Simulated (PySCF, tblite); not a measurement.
**C3H7GaSSi: geometry, infrared bands and NMR shifts**

Wanted: the infrared bands and NMR shifts of C3H7GaSSi (`C#C[CH2][GaH][S][SiH3]`), by calculation.

Computed with tblite 0.8.0 and PySCF 2.14.0, with density-fitted response routines of our own, on a single molecule in the gas phase. Atoms are numbered from 0 throughout.

**1. Starting geometry**

13 atoms, charge 0, multiplicity 1; geometry from: force field or distance geometry start.

Bonds of the start (Å): C0–C1 1.22, C1–C2 1.46, C2–Ga3 2.17, Ga3–S4 2.25, S4–Si5 2.14, C0–H6 1.06, C2–H7 1.08, C2–H8 1.10, Ga3–H9 1.67, Si5–H10 1.47, Si5–H11 1.46, Si5–H12 1.48.

**2. Geometry optimisation with GFN2-xTB**

Job settings and geometry (Å):

```
{"job": {"kind": "relax", "xc": "GFN2-xTB", "basis": "xTB"}, "charge": 0, "multiplicity": 1}
C      3.072300     0.786400     0.492700
C      2.480600    -0.178100     0.027300
C      1.810800    -1.355300    -0.529600
Ga     0.014400    -0.454500    -1.349000
S     -1.649800     1.025000    -1.671300
Si    -3.065400     0.532700    -0.141300
H      3.564000     1.639400     0.898000
H      2.407200    -1.874300    -1.267700
H      1.460800    -1.968800     0.310900
H      0.126800     0.584400    -0.046700
H     -3.991400    -0.445300    -0.729200
H     -2.378700    -0.011300     1.027100
H     -3.855900     1.720200     0.238600
```

Run with:

```sh
$ OMP_NUM_THREADS=1 python probes_run.py task.json out
```

One launch serves the whole session: the jobs run in the order shown.

What it wrote:

```text
step      E/eV     max force
  0    -437.15719    2.006
  1    -437.27688    2.839
  2    -437.56654    2.057
  3    -437.71356    1.271
  4    -437.85167    1.222
  5    -437.96698    1.142
  6    -438.07198    1.015
  7    -438.13664    0.855
  8    -438.20372    0.789
  9    -438.25217    0.952
 10    -438.30276    1.034
 11    -438.36920    0.835
 12    -438.44015    0.802
 13    -438.49839    0.547
 14    -438.53154    0.675
 15    -438.55443    0.554
 16    -438.57156    0.378
 17    -438.59317    0.514
 18    -438.61716    0.564
 19    -438.64556    0.568
 20    -438.67427    0.448
 21    -438.69410    0.244
 22    -438.70287    0.206
 23    -438.70934    0.194
 24    -438.71807    0.308
 25    -438.72814    0.299
 26    -438.73947    0.257
 27    -438.74653    0.271
 28    -438.75142    0.213
 29    -438.75586    0.210
 30    -438.76024    0.197
 31    -438.76405    0.196
 32    -438.76826    0.190
 33    -438.77313    0.208
 34    -438.77831    0.253
 35    -438.78355    0.240
 36    -438.78973    0.264
 37    -438.79738    0.244
 38    -438.80447    0.203
 39    -438.80996    0.217
 40    -438.81581    0.226
 41    -438.82397    0.307
 42    -438.83493    0.394
 43    -438.84571    0.331
 44    -438.85413    0.310
 45    -438.85927    0.293
 46    -438.86325    0.186
 47    -438.86719    0.189
 48    -438.87139    0.219
 49    -438.87600    0.154
 50    -438.88056    0.158
 51    -438.88431    0.188
 52    -438.88662    0.135
 53    -438.88837    0.267
 54    -438.88966    0.129
 55    -438.89128    0.084
 56    -438.89198    0.118
 57    -438.89305    0.136
 58    -438.89363    0.107
 59    -438.89417    0.055
 60    -438.89473    0.065
 61    -438.89549    0.131
 62    -438.89634    0.129
 63    -438.89717    0.107
 64    -438.89792    0.090
 65    -438.89850    0.077
 66    -438.89887    0.079
 67    -438.89910    0.065
 68    -438.89935    0.050
 69    -438.89974    0.051
 70    -438.90031    0.083
 71    -438.90090    0.098
 72    -438.90129    0.109
 73    -438.90149    0.042
 74    -438.90165    0.046
 75    -438.90186    0.044
 76    -438.90215    0.062
 77    -438.90232    0.058
 78    -438.90244    0.050
 79    -438.90257    0.030
 80    -438.90276    0.035
 81    -438.90296    0.036
 82    -438.90310    0.022
 83    -438.90318    0.019
 84    -438.90325    0.022
 85    -438.90334    0.028
 86    -438.90348    0.036
 87    -438.90367    0.031
 88    -438.90387    0.037
 89    -438.90401    0.036
 90    -438.90411    0.027
 91    -438.90420    0.026
 92    -438.90436    0.035
 93    -438.90472    0.075
 94    -438.90542    0.126
 95    -438.90632    0.141
 96    -438.90705    0.069
 97    -438.90745    0.041
 98    -438.90771    0.045
 99    -438.90809    0.046
100    -438.90854    0.059
101    -438.90914    0.060
102    -438.90962    0.067
103    -438.90996    0.046
104    -438.91003    0.063
105    -438.91010    0.021
106    -438.91014    0.015
107    -438.91019    0.019
108    -438.91025    0.026
109    -438.91033    0.021
110    -438.91037    0.012
111    -438.91038    0.010
```

The steps of the relaxation: (not every step is listed)

```
step  energy from step 0 (eV)  largest force (eV/Å)
   0                   0.0000                2.0060
   1                  -0.1197                2.8387
   2                  -0.4093                2.0568
   3                  -0.5564                1.2712
   4                  -0.6945                1.2221
   5                  -0.8098                1.1417
   6                  -0.9148                1.0151
   7                  -0.9794                0.8551
   8                  -1.0465                0.7888
  17                  -1.4360                0.5139
  26                  -1.5823                0.2572
  35                  -1.6264                0.2401
  44                  -1.6969                0.3104
  53                  -1.7312                0.2667
  62                  -1.7391                0.1287
  71                  -1.7437                0.0984
  80                  -1.7456                0.0347
  89                  -1.7468                0.0355
  98                  -1.7505                0.0454
 106                  -1.7529                0.0150
 107                  -1.7530                0.0187
 108                  -1.7531                0.0260
 109                  -1.7531                0.0212
 110                  -1.7532                0.0124
 111                  -1.7532                0.0099
```

Close pairs (by a distance rule), those that changed most:

```
  bond  before (Å)  after (Å)  change (Å)
C2–Ga3       2.170      2.066      -0.104
Ga3–H9       1.670      1.593      -0.077
 C1–C2       1.464      1.440      -0.025
 C0–C1       1.224      1.200      -0.023
S4–Si5       2.142      2.161      +0.019
 C2–H7       1.082      1.099      +0.017
 C0–H6       1.065      1.049      -0.016
Ga3–S4       2.250      2.235      -0.015
```

The end geometry stands in the next job.

**3. Vibrational analysis with GFN2-xTB**

Job settings and geometry (Å):

```
{"job": {"kind": "ir", "xc": "GFN2-xTB", "basis": "xTB"}, "charge": 0, "multiplicity": 1}
C      3.603572     0.590165     0.519075
C      2.801563    -0.100211    -0.046876
C      1.799458    -0.897427    -0.704721
Ga    -0.061806    -0.113401    -0.270237
S     -1.892531    -1.004094    -1.191842
Si    -3.325672     0.327848    -0.275084
H      4.337402     1.170593     0.993623
H      1.950353    -0.890628    -1.793034
H      1.849217    -1.940509    -0.364003
H     -0.224599     1.129321     0.712883
H     -4.581109    -0.150648    -0.832508
H     -3.250772     0.175191     1.181399
H     -3.009466     1.704287    -0.668901
```

What it wrote:

```text
mode    cm-1     km/mol
  1      14.8      2.20
  2      35.2      2.33
  3      38.4      1.04
  4      66.0      0.21
  5     100.9      0.94
  6     121.1      2.60
  7     281.1      2.29
  8     305.3      1.82
  9     311.2     47.53
 10     354.7     54.09
 11     475.3     64.35
 12     487.2    135.61
 13     532.7     52.38
 14     556.0    228.11
 15     569.1     24.99
 16     574.3     81.53
 17     634.0     58.52
 18     652.6      2.18
 19     735.4    143.73
 20     754.0    210.50
 21     769.1    436.08
 22     985.3     15.17
 23    1048.4      1.79
 24    1061.0     44.55
 25    1385.1      0.88
 26    1493.0    489.62
 27    2221.8    278.55
 28    2227.3    125.78
 29    2257.4     23.86
 30    2344.0    189.76
 31    2861.7     13.75
 32    2874.2     15.91
 33    3393.3      8.56
```

Which atoms move in the most intense modes:

```
cm⁻¹  km/mol                         atoms
 487   135.6             S4 46 %, Si5 42 %
 556   228.1                       H9 70 %
 735   143.7  H10 58 %, H12 21 %, H11 17 %
 754   210.5  H11 37 %, H12 34 %, H10 24 %
 769   436.1  H12 38 %, H11 38 %, H10 18 %
1493   489.6                       H9 97 %
2222   278.6            H11 57 %, H12 39 %
2344   189.8                      H10 97 %
```

**4. NMR shieldings: PBE0/pcSseg-1**

The job, as its differences from that of step 3:

```diff
@@ -1,2 +1,2 @@
-{"job": {"kind": "ir", "xc": "GFN2-xTB", "basis": "xTB"}, "charge": 0, "multiplicity": 1}
+{"job": {"kind": "nmr", "xc": "PBE0", "basis": "pcSseg-1"}, "charge": 0, "multiplicity": 1}
 C      3.603572     0.590165     0.519075
```

Level: GIAO PBE0/pcSseg-1 NMR shielding, non-relativistic, gas phase.

What it wrote:

```text
coarse grid: 52992 points
cycle   1  E = -2730.0164722863  dE = -1.305e-01  |g| = 1.049e+00  |ddm| = 3.588e+00
cycle   2  E = -2729.9224061517  dE =  9.407e-02  |g| = 1.285e+00  |ddm| = 1.627e+00
cycle   3  E = -2730.1353192948  dE = -2.129e-01  |g| = 1.210e-01  |ddm| = 1.035e+00
cycle   4  E = -2730.1377867013  dE = -2.467e-03  |g| = 6.280e-02  |ddm| = 1.841e-01
cycle   5  E = -2730.1387339050  dE = -9.472e-04  |g| = 2.561e-02  |ddm| = 6.518e-02
cycle   6  E = -2730.1388941729  dE = -1.603e-04  |g| = 4.373e-03  |ddm| = 2.159e-02
cycle   7  E = -2730.1388992239  dE = -5.051e-06  |g| = 1.362e-03  |ddm| = 5.946e-03
final grid: 108192 points
cycle   8  E = -2730.1388972639  dE =  2.380e-07  |g| = 1.713e-03  |ddm| = 3.735e-03
cycle   9  E = -2730.1388965489  dE =  7.150e-07  |g| = 2.399e-03  |ddm| = 4.485e-03
cycle  10  E = -2730.1388979814  dE = -1.432e-06  |g| = 4.603e-04  |ddm| = 2.525e-03
cycle  11  E = -2730.1388980346  dE = -5.324e-08  |g| = 5.081e-05  |ddm| = 3.493e-04
cycle  12  E = -2730.1388980353  dE = -7.203e-10  |g| = 4.750e-06  |ddm| = 5.836e-05
converged SCF energy = -2730.1388980353

GIAO shielding tensors (ppm)
atom      isotropic    diamagn.    paramagn.     s11        s22        s33       span
  0 C      113.345     257.216    -143.871     37.443     48.527    254.065    216.622
  1 C       99.795     261.075    -161.279     -4.151      9.195    294.343    298.494
  2 C      174.148     256.616     -82.467    166.834    168.116    187.494     20.660
  3 Ga    1173.457    2640.874   -1467.417   1109.027   1148.049   1263.296    154.269
  4 S      693.010    1060.799    -367.789    402.131    832.415    844.484    442.353
  5 Si     403.424     878.589    -475.164    375.269    389.704    445.300     70.031
  6 H       30.254      33.905      -3.651     24.847     25.179     40.736     15.889
  7 H       29.419      28.628       0.791     23.750     29.282     35.226     11.475
  8 H       29.444      29.069       0.375     23.766     29.204     35.362     11.596
  9 H       24.628      29.903      -5.274     19.220     21.305     33.360     14.139
 10 H       26.751      27.746      -0.995     22.641     24.499     33.113     10.472
 11 H       26.746      28.820      -2.073     22.567     25.174     32.497      9.931
 12 H       26.738      28.728      -1.991     22.555     25.236     32.423      9.868
```

Run time: 29 s. Hardware: 1 thread of Arm Neoverse V1, shared host; peak memory 0.85 GiB.

Shifts follow as δ = σ(reference) − σ, with reference shieldings (ppm) from runs at the same level and on the same kind of geometry: 1H TMS 31.72, 13C TMS 186.9, 29Si TMS 349.2, 33S CS2 504. The references are single molecules in the gas phase. Atoms listed in one row are averaged.

```
        atoms                                     environment  σ (ppm)  δ (ppm)
           C1                                   alkyne carbon     99.8     87.1
           C0                          terminal alkyne carbon    113.3     73.6
           C2                propargylic sp3 CH2 bonded to Ga    174.1     12.8
           H9                 hydrogen on a Ga bonded to C, S    24.63     7.09
H10, H11, H12               hydrogen on a silicon bonded to S    26.74     4.97
       H7, H8  hydrogen on a propargylic sp3 CH2 bonded to Ga    29.43     2.29
           H6            hydrogen on a terminal alkyne carbon    30.25     1.46
          Ga3                            Ga bonded to C, S, H     1173        –
           S4                         sulfur bonded to Ga, Si      693     -189
          Si5                        silicon bonded to S, 3 H    403.4    -54.3
```

Charges from the same density, by scheme (e):

```
atoms  Mulliken    IAO  Hirshfeld  ESP fit
   C0     -0.37  -0.27      -0.14    -0.60
   C1      0.18  -0.02      -0.06     0.14
   C2     -0.56  -0.54      -0.16    -0.32
  Ga3      0.68   0.59       0.43     0.66
   S4     -0.55  -0.42      -0.23    -0.47
  Si5      0.47   0.56       0.29     0.41
```

Mayer bond orders: C0–C1 2.53, C1–C2 1.07, C2–Ga3 0.80, Ga3–S4 1.01, S4–Si5 0.91.

**5. Outcome**

| quantity | value |
| --- | --- |
| strongest single infrared mode (GFN2-xTB) | 1493 cm⁻¹, 490 km/mol |
| zero-point energy (GFN2-xTB) | 46.5 kcal/mol |
| 13C shifts against TMS (PBE0/pcSseg-1) | 87.1, 73.6, 12.8 ppm |
| 1H shifts against TMS (PBE0/pcSseg-1, means over atoms taken as alike) | 7.09, 4.97, 2.29, 1.46 ppm |
| 33S shifts against CS2 (PBE0/pcSseg-1) | -189 ppm |
| 29Si shifts against TMS (PBE0/pcSseg-1) | -54.3 ppm |
| shieldings of Ga (PBE0/pcSseg-1) | Ga3 1173.5 ppm |

Relaxing lowered the energy by 1.753 eV in 111 steps; the close pair that moved most is C2–Ga3, from 2.170 to 2.066 Å. No mode is imaginary among the 33: a minimum at this level. The strongest single mode, at 1493 cm⁻¹, moves mainly H9. GFN2-xTB is a fitted tight-binding method: band positions and strengths are rough. Its intensities can rank the bands wrongly. At PBE0/pcSseg-1: The widest tensor belongs to S4: span 442 ppm, with a paramagnetic part of -368 ppm. Spin-orbit coupling is left out, which matters for shieldings and couplings at and beside the heavy atoms.
